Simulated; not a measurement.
# Ru: a trial structure relaxed, part 2 of 4

Where does this trial cell of Ru go when cell and atoms are let free?

DFT PBE, scalar-relativistic, plane waves, PAW.

### Step 3. Coarse relaxation

input.yaml: that of step 2 with these lines changed.

```diff
@@ -25 +25,6 @@
   eigenvalues: true
+relax:
+  adjacent_minimum: "off"
+  f_tol: 0.04
+  max_steps: 70
+  cell: { stress_tol: 0.4 }
```

Launch:

```
dft run input.yaml --threads 1 --pin off --max-ram 2560MiB --backend cpu --events-out ev --progress --plain --runs-dir out
```

Log:

```text
Warning: RAYON_NUM_THREADS=1 ignored (pool sized by the plan → 1); use --threads N
Engine: dft, aarch64-unknown-linux-gnu
Pseudopotentials: kind: paw
Pseudopotential: Ru, paw, valence charge 16, recommended cutoff 420 eV (normal), Ru.paw
Functional definition: PBE
  parameter kappa = 0.804
  parameter beta = 0.06672455060314922
  exchange = pbe_x(kappa = kappa, mu = beta*pi^2/3)
  correlation = pbe_c(beta = beta)
Crystal: 6 atoms, lattice volume = 148.499 Å³
Basis set: ecut = 420 eV, 2891 PW (Γ), exchange–correlation on 80×80×80 points (8 copies of the dense FFT grid, shifted against one another)
Bands: 58, of which v1, the nominal top of the filled ones, is band 48 counted from 1 (47 counted from 0)
Symmetry: 48 space group operations
Space group: Fd-3m (ITA 227), of the structure as read, at distance tolerance 5.3e-5 Å
k-points: 8 of 64
Non-local potential: Ru, projectors of the file, l = 0: 3, l = 1: 2, l = 2: 2, l = 3: 1
PAW form: soft (Blöchl's): semilocal exchange-correlation on the pseudo side does not see the compensation charge
PAW one-centre angular grid: Ru, 590 points (default); XC on 64 Gauss nodes
Initial density: superposition of atomic densities (neutral atoms: chi_scale 0, normalization atom), corrected by the library's trained network
Initial wavefunctions: pseudopotential atomic-orbital guess
Functional: x = pbe(κ = 0.804, μ = 0.2195149727645171), c = pbe(β = 0.06672455060314922)
SCF iter   1: F=—  HF=-35256.313444 eV  |F-HF|=—  |Δ(HF+E_count)|=         —  Δρ=1.58e-2  dr2=8.57e-1  ethr=1.77e-3  ⟨swp⟩=3.5  Hψ=1272  notcnv=0
preconditioner: auto → Kerker (q_TF=auto, 2.537 Å⁻¹)  [metal: Δε(μ)=0.013 eV  Ē_g=2.193 eV  σ=0.100 eV  W_gap=0.07  n_scr=50 (ndim 8)  ℏωp=21.1 eV  f_vac=0.000  D(μ)=25.79/eV (n_scr^D=458)]
SCF iter   2: F=—  HF=-35256.297892 eV  |F-HF|=—  |Δ(HF+E_count)|=   1.56e-2  Δρ=6.68e-3  dr2=1.62e-1  ethr=8.93e-4  ⟨swp⟩=1.0  Hψ=536  notcnv=0
SCF iter   3: F=—  HF=-35256.294149 eV  |F-HF|=—  |Δ(HF+E_count)|=   3.74e-3  Δρ=1.38e-3  dr2=6.05e-3  ethr=1.69e-4  ⟨swp⟩=1.0  Hψ=459  notcnv=0
SCF iter   4: F=—  HF=-35256.294130 eV  |F-HF|=—  |Δ(HF+E_count)|=   1.82e-5  Δρ=2.79e-4  dr2=1.67e-4  ethr=6.30e-6  ⟨swp⟩=1.0  Hψ=459  notcnv=0
SCF iter   5: F=—  HF=-35256.294132 eV  |F-HF|=—  |Δ(HF+E_count)|=   1.86e-6  Δρ=6.99e-5  dr2=1.25e-5  ethr=1.74e-7  ⟨swp⟩=2.2  Hψ=740  notcnv=0
SCF iter   6: F=—  HF=-35256.294125 eV  |F-HF|=—  |Δ(HF+E_count)|=   7.09e-6  Δρ=2.13e-5  dr2=1.22e-6  ethr=1.30e-8  ⟨swp⟩=2.1  Hψ=745  notcnv=0
SCF iter   7: F=-35256.294125 eV  HF=-35256.294125 eV  |F-HF|=7.43e-8  |Δ(HF+E_count)|=   1.21e-8  Δρ=6.00e-6  dr2=9.67e-8  ethr=1.04e-10  ⟨swp⟩=4.2  Hψ=1812  notcnv=0
SCF 1 converged in 7 iterations: F = -35256.294125 eV  dr2 = 9.67e-8
relax step   1: F+E_penalty+E_count = -35256.29412514 eV  Δ(F+E_penalty+E_count) = +0.000e0 eV  max|allowed force component| = 2.072e-18 eV/Å  Δτ_max = 0.0000 Å  P = -37.182 GPa  Ω = 148.499 Å³  (7 SCF iters, dr2 threshold 1.00e-7 eV, accepted)
Crystal: 6 atoms, lattice volume = 127.823 Å³
Basis set: ecut = 420 eV, 2445 PW (Γ), exchange–correlation on 80×80×80 points (8 copies of the dense FFT grid, shifted against one another)
Initial density: handed on by an earlier stage of this run
Initial wavefunctions: those handed on with the density
iter 1 solved again at ethr=8.78e-4 eV; its pass at ethr=3.10e-3 eV (dr2=8.43e-1 eV) is discarded
SCF iter   1: F=—  HF=-35261.422271 eV  |F-HF|=—  |Δ(HF+E_count)|=         —  Δρ=2.04e-2  dr2=8.46e-1  ethr=8.78e-4  ⟨swp⟩=1.0  Hψ=2083  notcnv=0
preconditioner: auto → Kerker (q_TF=auto, 2.601 Å⁻¹)  [metal: Δε(μ)=0.021 eV  Ē_g=2.760 eV  σ=0.100 eV  W_gap=0.12  n_scr=26 (ndim 8)  ℏωp=22.8 eV  f_vac=0.000  D(μ)=21.00/eV (n_scr^D=338)]
SCF iter   2: F=—  HF=-35261.306371 eV  |F-HF|=—  |Δ(HF+E_count)|=   1.16e-1  Δρ=9.01e-3  dr2=1.69e-1  ethr=8.78e-4  ⟨swp⟩=2.0  Hψ=599  notcnv=0
SCF iter   3: F=—  HF=-35261.284224 eV  |F-HF|=—  |Δ(HF+E_count)|=   2.21e-2  Δρ=2.10e-3  dr2=4.60e-3  ethr=1.76e-4  ⟨swp⟩=2.0  Hψ=592  notcnv=0
SCF iter   4: F=—  HF=-35261.284796 eV  |F-HF|=—  |Δ(HF+E_count)|=   5.71e-4  Δρ=2.86e-4  dr2=9.41e-5  ethr=4.79e-6  ⟨swp⟩=2.0  Hψ=702  notcnv=0
SCF iter   5: F=—  HF=-35261.284831 eV  |F-HF|=—  |Δ(HF+E_count)|=   3.58e-5  Δρ=6.25e-5  dr2=4.67e-6  ethr=9.80e-8  ⟨swp⟩=2.5  Hψ=757  notcnv=0
SCF iter   6: F=-35261.284833 eV  HF=-35261.284833 eV  |F-HF|=1.16e-7  |Δ(HF+E_count)|=   1.21e-6  Δρ=1.46e-5  dr2=3.33e-7  ethr=6.25e-10  ⟨swp⟩=6.1  Hψ=1819  notcnv=0
SCF 2 converged in 6 iterations: F = -35261.284833 eV  dr2 = 3.33e-7
relax step   2: F+E_penalty+E_count = -35261.28483259 eV  Δ(F+E_penalty+E_count) = -4.991e0 eV  max|allowed force component| = 6.939e-18 eV/Å  Δτ_max = 0.0000 Å  P = -39.379 GPa  Ω = 127.823 Å³  energy of the carried Pulay correction = +4.014e-3 eV  (6 SCF iters, dr2 threshold 6.00e-7 eV, accepted)
Crystal: 6 atoms, lattice volume = 109.161 Å³
Basis set: ecut = 420 eV, 2109 PW (Γ), exchange–correlation on 80×80×80 points (8 copies of the dense FFT grid, shifted against one another)
iter 1 solved again at ethr=8.58e-4 eV; its pass at ethr=3.10e-3 eV (dr2=8.23e-1 eV) is discarded
SCF iter   1: F=—  HF=-35265.791932 eV  |F-HF|=—  |Δ(HF+E_count)|=         —  Δρ=2.16e-2  dr2=8.27e-1  ethr=8.58e-4  ⟨swp⟩=1.0  Hψ=2160  notcnv=0
preconditioner: auto → Kerker (q_TF=auto, 2.670 Å⁻¹)  [metal: Δε(μ)=0.029 eV  Ē_g=3.430 eV  σ=0.100 eV  W_gap=0.16  n_scr=26 (ndim 8)  ℏωp=24.6 eV  f_vac=0.000  D(μ)=17.80/eV (n_scr^D=306)]
SCF iter   2: F=—  HF=-35265.698342 eV  |F-HF|=—  |Δ(HF+E_count)|=   9.36e-2  Δρ=1.01e-2  dr2=1.75e-1  ethr=8.58e-4  ⟨swp⟩=2.0  Hψ=539  notcnv=0
SCF iter   3: F=—  HF=-35265.678483 eV  |F-HF|=—  |Δ(HF+E_count)|=   1.99e-2  Δρ=2.08e-3  dr2=2.99e-3  ethr=1.82e-4  ⟨swp⟩=2.0  Hψ=645  notcnv=0
SCF iter   4: F=—  HF=-35265.679121 eV  |F-HF|=—  |Δ(HF+E_count)|=   6.38e-4  Δρ=2.98e-4  dr2=1.02e-4  ethr=3.12e-6  ⟨swp⟩=2.8  Hψ=680  notcnv=0
SCF iter   5: F=—  HF=-35265.679143 eV  |F-HF|=—  |Δ(HF+E_count)|=   2.16e-5  Δρ=7.23e-5  dr2=3.92e-6  ethr=1.07e-7  ⟨swp⟩=2.2  Hψ=850  notcnv=0
SCF iter   6: F=-35265.679144 eV  HF=-35265.679144 eV  |F-HF|=2.62e-7  |Δ(HF+E_count)|=   1.72e-6  Δρ=1.53e-5  dr2=3.94e-7  ethr=6.25e-10  ⟨swp⟩=5.1  Hψ=1761  notcnv=0
SCF 3 converged in 6 iterations: F = -35265.679144 eV  dr2 = 3.94e-7
relax step   3: F+E_penalty+E_count = -35265.67914407 eV  Δ(F+E_penalty+E_count) = -4.394e0 eV  max|allowed force component| = 6.312e-18 eV/Å  Δτ_max = 0.0000 Å  P = -34.073 GPa  Ω = 109.161 Å³  energy of the carried Pulay correction = +8.193e-3 eV  (6 SCF iters, dr2 threshold 6.00e-7 eV, accepted)
Crystal: 6 atoms, lattice volume = 92.410 Å³
Basis set: ecut = 420 eV, 1807 PW (Γ), exchange–correlation on 80×80×80 points (8 copies of the dense FFT grid, shifted against one another)
iter 1 solved again at ethr=8.20e-4 eV; its pass at ethr=3.10e-3 eV (dr2=7.87e-1 eV) is discarded
SCF iter   1: F=—  HF=-35268.394799 eV  |F-HF|=—  |Δ(HF+E_count)|=         —  Δρ=2.25e-2  dr2=7.86e-1  ethr=8.20e-4  ⟨swp⟩=1.0  Hψ=2256  notcnv=0
preconditioner: auto → Kerker (q_TF=auto, 2.746 Å⁻¹)  [metal: Δε(μ)=0.032 eV  Ē_g=4.298 eV  σ=0.100 eV  W_gap=0.18  n_scr=26 (ndim 8)  ℏωp=26.8 eV  f_vac=0.000  D(μ)=15.50/eV (n_scr^D=258)]
SCF iter   2: F=—  HF=-35268.330107 eV  |F-HF|=—  |Δ(HF+E_count)|=   6.47e-2  Δρ=1.08e-2  dr2=1.72e-1  ethr=8.18e-4  ⟨swp⟩=2.0  Hψ=520  notcnv=0
SCF iter   3: F=—  HF=-35268.314854 eV  |F-HF|=—  |Δ(HF+E_count)|=   1.53e-2  Δρ=1.97e-3  dr2=2.43e-3  ethr=1.79e-4  ⟨swp⟩=2.0  Hψ=565  notcnv=0
SCF iter   4: F=—  HF=-35268.315263 eV  |F-HF|=—  |Δ(HF+E_count)|=   4.10e-4  Δρ=2.50e-4  dr2=5.89e-5  ethr=2.53e-6  ⟨swp⟩=2.5  Hψ=715  notcnv=0
SCF iter   5: F=—  HF=-35268.315291 eV  |F-HF|=—  |Δ(HF+E_count)|=   2.81e-5  Δρ=5.81e-5  dr2=2.59e-6  ethr=6.14e-8  ⟨swp⟩=1.9  Hψ=607  notcnv=0
SCF iter   6: F=-35268.315292 eV  HF=-35268.315292 eV  |F-HF|=2.66e-8  |Δ(HF+E_count)|=   8.50e-7  Δρ=7.94e-6  dr2=5.51e-8  ethr=6.25e-10  ⟨swp⟩=5.1  Hψ=1750  notcnv=0
SCF 4 converged in 6 iterations: F = -35268.315292 eV  dr2 = 5.51e-8
relax step   4: F+E_penalty+E_count = -35268.31529225 eV  Δ(F+E_penalty+E_count) = -2.636e0 eV  max|allowed force component| = 1.369e-17 eV/Å  Δτ_max = 0.0000 Å  P = -11.877 GPa  Ω = 92.410 Å³  energy of the carried Pulay correction = +1.250e-2 eV  (6 SCF iters, dr2 threshold 6.00e-7 eV, accepted)
Crystal: 6 atoms, lattice volume = 87.624 Å³
Basis set: ecut = 420 eV, 1687 PW (Γ), exchange–correlation on 80×80×80 points (8 copies of the dense FFT grid, shifted against one another)
iter 1 solved again at ethr=9.92e-5 eV; its pass at ethr=3.10e-3 eV (dr2=9.52e-2 eV) is discarded
SCF iter   1: F=—  HF=-35268.497640 eV  |F-HF|=—  |Δ(HF+E_count)|=         —  Δρ=7.81e-3  dr2=9.64e-2  ethr=9.92e-5  ⟨swp⟩=1.8  Hψ=1939  notcnv=0
preconditioner: auto → Kerker (q_TF=auto, 2.770 Å⁻¹)  [metal: Δε(μ)=0.042 eV  Ē_g=4.588 eV  σ=0.100 eV  W_gap=0.24  n_scr=26 (ndim 8)  ℏωp=27.5 eV  f_vac=0.000  D(μ)=15.55/eV (n_scr^D=282)]
SCF iter   2: F=—  HF=-35268.492406 eV  |F-HF|=—  |Δ(HF+E_count)|=   5.23e-3  Δρ=3.65e-3  dr2=2.04e-2  ethr=9.92e-5  ⟨swp⟩=1.0  Hψ=464  notcnv=0
SCF iter   3: F=—  HF=-35268.491172 eV  |F-HF|=—  |Δ(HF+E_count)|=   1.23e-3  Δρ=6.71e-4  dr2=3.80e-4  ethr=2.12e-5  ⟨swp⟩=1.2  Hψ=470  notcnv=0
SCF iter   4: F=—  HF=-35268.491189 eV  |F-HF|=—  |Δ(HF+E_count)|=   1.66e-5  Δρ=8.28e-5  dr2=6.00e-6  ethr=3.95e-7  ⟨swp⟩=2.2  Hψ=581  notcnv=0
SCF iter   5: F=—  HF=-35268.491191 eV  |F-HF|=—  |Δ(HF+E_count)|=   2.01e-6  Δρ=2.12e-5  dr2=6.20e-7  ethr=6.25e-9  ⟨swp⟩=1.8  Hψ=601  notcnv=0
SCF iter   6: F=-35268.491191 eV  HF=-35268.491191 eV  |F-HF|=9.26e-9  |Δ(HF+E_count)|=   2.21e-8  Δρ=3.90e-6  dr2=1.47e-8  ethr=6.25e-10  ⟨swp⟩=3.8  Hψ=1315  notcnv=0
SCF 5 converged in 6 iterations: F = -35268.491191 eV  dr2 = 1.47e-8
relax step   5: F+E_penalty+E_count = -35268.49119079 eV  Δ(F+E_penalty+E_count) = -1.759e-1 eV  max|allowed force component| = 1.715e-17 eV/Å  Δτ_max = 0.0000 Å  P = +0.867 GPa  Ω = 87.624 Å³  energy of the carried Pulay correction = +1.383e-2 eV  (6 SCF iters, dr2 threshold 6.00e-7 eV, accepted)
Crystal: 6 atoms, lattice volume = 87.904 Å³
Basis set: ecut = 420 eV, 1759 PW (Γ), exchange–correlation on 80×80×80 points (8 copies of the dense FFT grid, shifted against one another)
iter 1 solved again at ethr=4.16e-7 eV; its pass at ethr=3.10e-3 eV (dr2=3.99e-4 eV) is discarded
SCF iter   1: F=—  HF=-35268.491896 eV  |F-HF|=—  |Δ(HF+E_count)|=         —  Δρ=4.90e-4  dr2=3.89e-4  ethr=4.16e-7  ⟨swp⟩=2.1  Hψ=1732  notcnv=0
preconditioner: auto → Kerker (q_TF=auto, 2.769 Å⁻¹)  [metal: Δε(μ)=0.042 eV  Ē_g=4.558 eV  σ=0.100 eV  W_gap=0.23  n_scr=26 (ndim 8)  ℏωp=27.4 eV  f_vac=0.000  D(μ)=15.71/eV (n_scr^D=282)]
SCF iter   2: F=—  HF=-35268.491875 eV  |F-HF|=—  |Δ(HF+E_count)|=   2.12e-5  Δρ=2.24e-4  dr2=7.86e-5  ethr=4.05e-7  ⟨swp⟩=1.0  Hψ=464  notcnv=0
SCF iter   3: F=—  HF=-35268.491871 eV  |F-HF|=—  |Δ(HF+E_count)|=   4.43e-6  Δρ=4.44e-5  dr2=2.06e-6  ethr=8.19e-8  ⟨swp⟩=1.0  Hψ=464  notcnv=0
iter 4 did not close the SCF: its close was put off for the readings that it lacked (scf_convergence_deferred on its scf_iter line)
SCF iter   4: F=-35268.491871 eV  HF=-35268.491871 eV  |F-HF|=6.91e-10  |Δ(HF+E_count)|=   5.48e-8  Δρ=5.28e-6  dr2=1.48e-8  ethr=2.15e-9  ⟨swp⟩=1.1  Hψ=466  notcnv=0
iter 5 did not close the SCF: its close was put off for the readings that it lacked (scf_convergence_deferred on its scf_iter line)
SCF iter   5: F=-35268.491871 eV  HF=-35268.491871 eV  |F-HF|=1.93e-9  |Δ(HF+E_count)|=   7.23e-9  Δρ=1.23e-6  dr2=2.38e-9  ethr=1.54e-11  ⟨swp⟩=2.1  Hψ=788  notcnv=0
SCF iter   6: F=-35268.491871 eV  HF=-35268.491871 eV  |F-HF|=5.09e-11  |Δ(HF+E_count)|=    0.00e0  Δρ=2.58e-7  dr2=7.68e-11  ethr=2.48e-12  ⟨swp⟩=2.0  Hψ=992  notcnv=0
SCF 6 converged in 6 iterations: F = -35268.491871 eV  dr2 = 7.68e-11
relax step   6: F+E_penalty+E_count = -35268.49187071 eV  Δ(F+E_penalty+E_count) = -6.799e-4 eV  max|allowed force component| = 1.214e-17 eV/Å  Δτ_max = 0.0000 Å  P = +0.003 GPa  Ω = 87.904 Å³  energy of the carried Pulay correction = +1.375e-2 eV  (6 SCF iters, dr2 threshold 6.00e-7 eV, accepted)
Basis set: ecut = 420 eV, 1759 PW (Γ), exchange–correlation on 72×72×72 points (8 copies of the dense FFT grid, shifted against one another)
Initial wavefunctions: pseudopotential atomic-orbital guess (no wavefunctions were taken with the density)
iter 1 solved again at ethr=3.60e-7 eV; its pass at ethr=3.10e-3 eV (dr2=3.45e-4 eV) is discarded
SCF iter   1: F=—  HF=-35268.474923 eV  |F-HF|=—  |Δ(HF+E_count)|=         —  Δρ=1.20e-3  dr2=1.75e-4  ethr=3.60e-7  ⟨swp⟩=3.0  Hψ=2537  notcnv=0
preconditioner: auto → Kerker (q_TF=auto, 2.769 Å⁻¹)  [metal: Δε(μ)=0.042 eV  Ē_g=4.558 eV  σ=0.100 eV  W_gap=0.23  n_scr=26 (ndim 8)  ℏωp=27.4 eV  f_vac=0.000  D(μ)=15.70/eV (n_scr^D=282)]
SCF iter   2: F=—  HF=-35268.475008 eV  |F-HF|=—  |Δ(HF+E_count)|=   8.47e-5  Δρ=6.30e-4  dr2=4.42e-5  ethr=1.82e-7  ⟨swp⟩=1.1  Hψ=512  notcnv=0
SCF iter   3: F=—  HF=-35268.475048 eV  |F-HF|=—  |Δ(HF+E_count)|=   3.97e-5  Δρ=3.66e-5  dr2=1.78e-7  ethr=4.61e-8  ⟨swp⟩=2.0  Hψ=832  notcnv=0
SCF iter   4: F=—  HF=-35268.475051 eV  |F-HF|=—  |Δ(HF+E_count)|=   3.26e-6  Δρ=3.82e-6  dr2=6.54e-9  ethr=1.85e-10  ⟨swp⟩=2.0  Hψ=841  notcnv=0
iter 5 did not close the SCF: its close was put off for the readings that it lacked (scf_convergence_deferred on its scf_iter line)
SCF iter   5: F=-35268.475051 eV  HF=-35268.475051 eV  |F-HF|=1.16e-10  |Δ(HF+E_count)|=   2.28e-9  Δρ=9.33e-7  dr2=5.12e-10  ethr=6.81e-12  ⟨swp⟩=1.1  Hψ=468  notcnv=0
SCF iter   6: F=-35268.475051 eV  HF=-35268.475051 eV  |F-HF|=7.28e-12  |Δ(HF+E_count)|=  5.09e-11  Δρ=1.07e-7  dr2=1.35e-11  ethr=1.00e-12  ⟨swp⟩=1.6  Hψ=1344  notcnv=0
SCF 7 converged in 6 iterations: F = -35268.475051 eV  dr2 = 1.35e-11
relax step   7: F+E_penalty+E_count = -35268.47505113 eV  Δ(F+E_penalty+E_count) = +1.682e-2 eV  max|allowed force component| = 1.619e-17 eV/Å  Δτ_max = 0.0000 Å  P = +0.012 GPa  Ω = 87.904 Å³  stress off target by 1.22e-2 GPa  SCF on the basis re-selected at this cell (its energy is not comparable with the rows above)  (6 SCF iters)
basis re-selected at this cell: Δ(F+E_penalty+E_count) = +1.682e-2 eV, ΔP = +0.009 GPa vs the last step (what re-selecting the basis moved, of the pressure what is left beyond the Pulay correction that the steps carried, after the strain that the cell walked since its last selection, with what the two solves' SCF thresholds leave and, on support functions, any second-order correction that the steps lacked; it is no measure of the basis error at this ecutwfc). The dense FFT grid was sized anew with the basis: this SCF ran on 36×36×36 points, the steps before it on 40×40×40, so part of this shift can come from that change (see relax.cell in the input reference). This SCF's stress stands 1.22e-2 GPa from its target on what of the cell is left free (relax.cell.stress_tol is 4.00e-1 GPa) and its largest allowed force component is 1.62e-17 eV/Å (relax.f_tol is 4.00e-2 eV/Å): within both
SCF converged after 6 iterations
Free energy (F): -35268.475051 eV
Harris-Foulkes:  -35268.475051 eV  (|F-HF|=7.28e-12)
Internal energy: -35268.396514 eV  (E = F + TS)
E sigma→0 (E₀):  -35268.435783 eV
Entropy (-TS):   -0.078537 eV (-13.089 meV/atom)
Fermi energy:    21.596209 eV
--- Per-component energies (eV) ---
  E_band       = -500.404098
  E_kinetic    = 3081.504654
  E_local      = -8309.304282  (includes V_loc(G=0)·N_el)
  E_nonlocal   = 2064.360242
  E_hartree    = 2712.924865
  E_xc         = -1139.389188
  E_vxc        = -1430.009923  (∫ρ·V_xc dr)
  E_paw        = -20766.407754  (= ΣΔE_a)
  E_vpaw       = -1332.803628  (= ΣTr[D̂ρ^β])
  E_aug_tail   = -0.001021  (compensation charges beyond the density's cutoff)
  E_ewald      = -12912.084030
  E_smearing   = -0.078537  (= −TS)
  E_closure    = 0.000000  (closes the sum)
  Σ components = -35268.475051   (vs F -35268.475051, Δ=0.00e0)
--- Forces (eV/Å), atoms counted from 1 ---
  atom   1  Ru     0.00000000    -0.00000000     0.00000000
  atom   2  Ru     0.00000000    -0.00000000    -0.00000000
  atom   3  Ru     0.00000000    -0.00000000     0.00000000
  atom   4  Ru     0.00000000    -0.00000000     0.00000000
  atom   5  Ru     0.00000000     0.00000000     0.00000000
  atom   6  Ru    -0.00000000    -0.00000000    -0.00000000
  max |Σ_I F_I| component: 1.73e-18 eV/Å
--- Stress (GPa, compression-positive) ---
        0.012236       0.000000       0.000000
        0.000000       0.012236       0.000000
        0.000000       0.000000       0.012236
  P = ⅓ Tr σ = 0.0122 GPa (0.122 kbar)
--- Band table (eV; the first three rows and the last of 8) ---
  k-point 0: bands = ["-51.7230", "-51.4405", "-51.4405", "-51.4405", "-51.1736", "-51.1556", "-22.8789", "-21.9915", "-21.9915", "-21.9915", "-21.6686", "-21.6686", "-21.1667", "-21.1667", "-21.1667", "-21.1345", "-21.1345", "-21.1345", "-21.0740", "-21.0740", "-21.0740", "-20.9512", "-20.9512", "-20.9512", "13.5282", "14.3519", "15.6693", "15.6693", "15.6693", "17.0052", "17.0052", "17.0052", "17.0142", "17.0142", "18.7094", "18.7094", "19.6683", "19.6683", "19.6683", "19.7116", "19.7116", "19.7116", "20.2093", "20.2093", "21.3706", "21.3706", "21.3706", "22.2338", "22.2338", "22.2338", "22.8377", "22.8377", "24.4236", "24.5036", "24.5036", "24.5036", "26.4125", "26.4125"]
  k-point 1: bands = ["-51.6933", "-51.4707", "-51.4406", "-51.4406", "-51.1723", "-51.1577", "-22.7358", "-21.9424", "-21.9292", "-21.9292", "-21.6391", "-21.6391", "-21.2686", "-21.2065", "-21.2065", "-21.1472", "-21.1472", "-21.1289", "-21.0946", "-21.0946", "-21.0738", "-21.0728", "-20.9780", "-20.9780", "14.1398", "14.9616", "15.8473", "16.0475", "16.0475", "16.7048", "17.1063", "17.1063", "17.3602", "17.3602", "18.7452", "18.7452", "18.9977", "19.3055", "19.3055", "19.7504", "19.7504", "19.8787", "20.1026", "20.1026", "20.9653", "21.3002", "21.5457", "21.5457", "22.1130", "22.1130", "22.4286", "22.4286", "23.2203", "23.2203", "23.7503", "24.5031", "25.2829", "26.6904"]
  k-point 2: bands = ["-51.6516", "-51.5130", "-51.4406", "-51.4406", "-51.1702", "-51.1606", "-22.5683", "-21.8775", "-21.8775", "-21.7678", "-21.5920", "-21.4683", "-21.4683", "-21.4422", "-21.4422", "-21.1607", "-21.1398", "-21.1398", "-21.0854", "-21.0737", "-21.0515", "-21.0515", "-21.0234", "-21.0234", "14.7234", "15.9072", "16.4444", "16.4517", "16.4517", "16.5242", "17.4224", "17.4224", "18.0670", "18.0670", "18.1905", "18.1905", "18.2331", "18.8231", "18.8231", "18.8291", "20.1785", "20.1785", "20.2877", "20.2877", "20.7500", "20.7500", "20.9397", "21.2317", "21.4911", "21.6705", "21.6705", "22.4175", "22.4175", "22.8540", "22.8540", "24.5026", "25.6077", "25.9208"]
  k-point 7: bands = ["-51.5819", "-51.5819", "-51.4411", "-51.4411", "-51.1658", "-51.1658", "-22.2120", "-22.2120", "-21.7213", "-21.7213", "-21.5416", "-21.5416", "-21.5142", "-21.5142", "-21.2233", "-21.2233", "-21.1582", "-21.1582", "-21.1136", "-21.1136", "-21.0892", "-21.0892", "-21.0673", "-21.0673", "16.3002", "16.3002", "16.4018", "16.4018", "16.9473", "16.9473", "17.1837", "17.1837", "17.8698", "17.8698", "17.9992", "17.9992", "18.6023", "18.6023", "19.1140", "19.1140", "19.1723", "19.1723", "20.3228", "20.3228", "20.8830", "20.8830", "20.9713", "20.9713", "21.7324", "21.7324", "22.2298", "22.2298", "22.2862", "22.2862", "23.1492", "23.1492", "23.4974", "23.4974"]
--- Relaxed structure (6 steps of the walk, 6 accepted, 1 SCFs on fresh bases) ---
  F+E_penalty+E_count = -35268.47505113 eV   max|allowed force component| = 1.619e-17 eV/Å   (the final SCF, on the basis selected at the relaxed cell)
  cell:  # Å, volume = 87.9044 Å³
    - [2.9314310222900153e-33, 3.52906971589158, 3.52906971589158]
    - [3.52906971589158, 9.585670640737121e-34, 3.52906971589158]
    - [3.52906971589158, 3.52906971589158, 1.0445512667435962e-33]
  atoms:
    - { symbol: Ru, position: [0.6249999999999999, 0.6249999999999999, 0.6249999999999999] }
    - { symbol: Ru, position: [0.6249999999999999, 0.6249999999999999, 0.12499999999999989] }
    - { symbol: Ru, position: [0.6249999999999999, 0.12499999999999989, 0.6249999999999999] }
    - { symbol: Ru, position: [0.12499999999999989, 0.6249999999999999, 0.6249999999999999] }
    - { symbol: Ru, position: [9.428819249924783e-35, -3.8159030011659216e-35, -7.440756036118218e-35] }
    - { symbol: Ru, position: [0.25, 0.25, 0.25] }
```

It took 51 s on 1 thread of Arm Neoverse N1, shared host; peak memory 0.39 GiB.

Step by step:

```csv
step,E - E(step 1) (eV/cell),largest force component (eV/Å),pressure (GPa),volume (Å³)
1,0.0000,0.0000,-37.18,148.50
2,-4.9907,0.0000,-39.38,127.82
3,-9.3850,0.0000,-34.07,109.16
4,-12.0212,0.0000,-11.88,92.41
5,-12.1971,0.0000,0.87,87.62
6,-12.1977,0.0000,0.00,87.90
7,-12.1809,0.0000,0.01,87.90
```

Step 1 is the start. Step 7 repeats the geometry before it on a plane-wave basis chosen anew for that cell, so its energy need not be comparable with the rows above.

Lengths and angles in the start's conventional setting:

|  | before | after | change |
| --- | --- | --- | --- |
| a (Å) | 8.406 | 7.058 | -16.0 % |
| b (Å) | 8.406 | 7.058 | -16.0 % |
| c (Å) | 8.406 | 7.058 | -16.0 % |
| volume (Å³/atom) | 24.75 | 14.65 | -40.8 % |
| shortest distance (Å) | 2.972 | 2.495 | -16.0 % |
| space group (0.01 Å) | Fd-3m | Fd-3m | same |

Forces and stress were held to the start's 48 operations: a distortion of lower symmetry was not tested.

(Continued in part 3 of 4.)
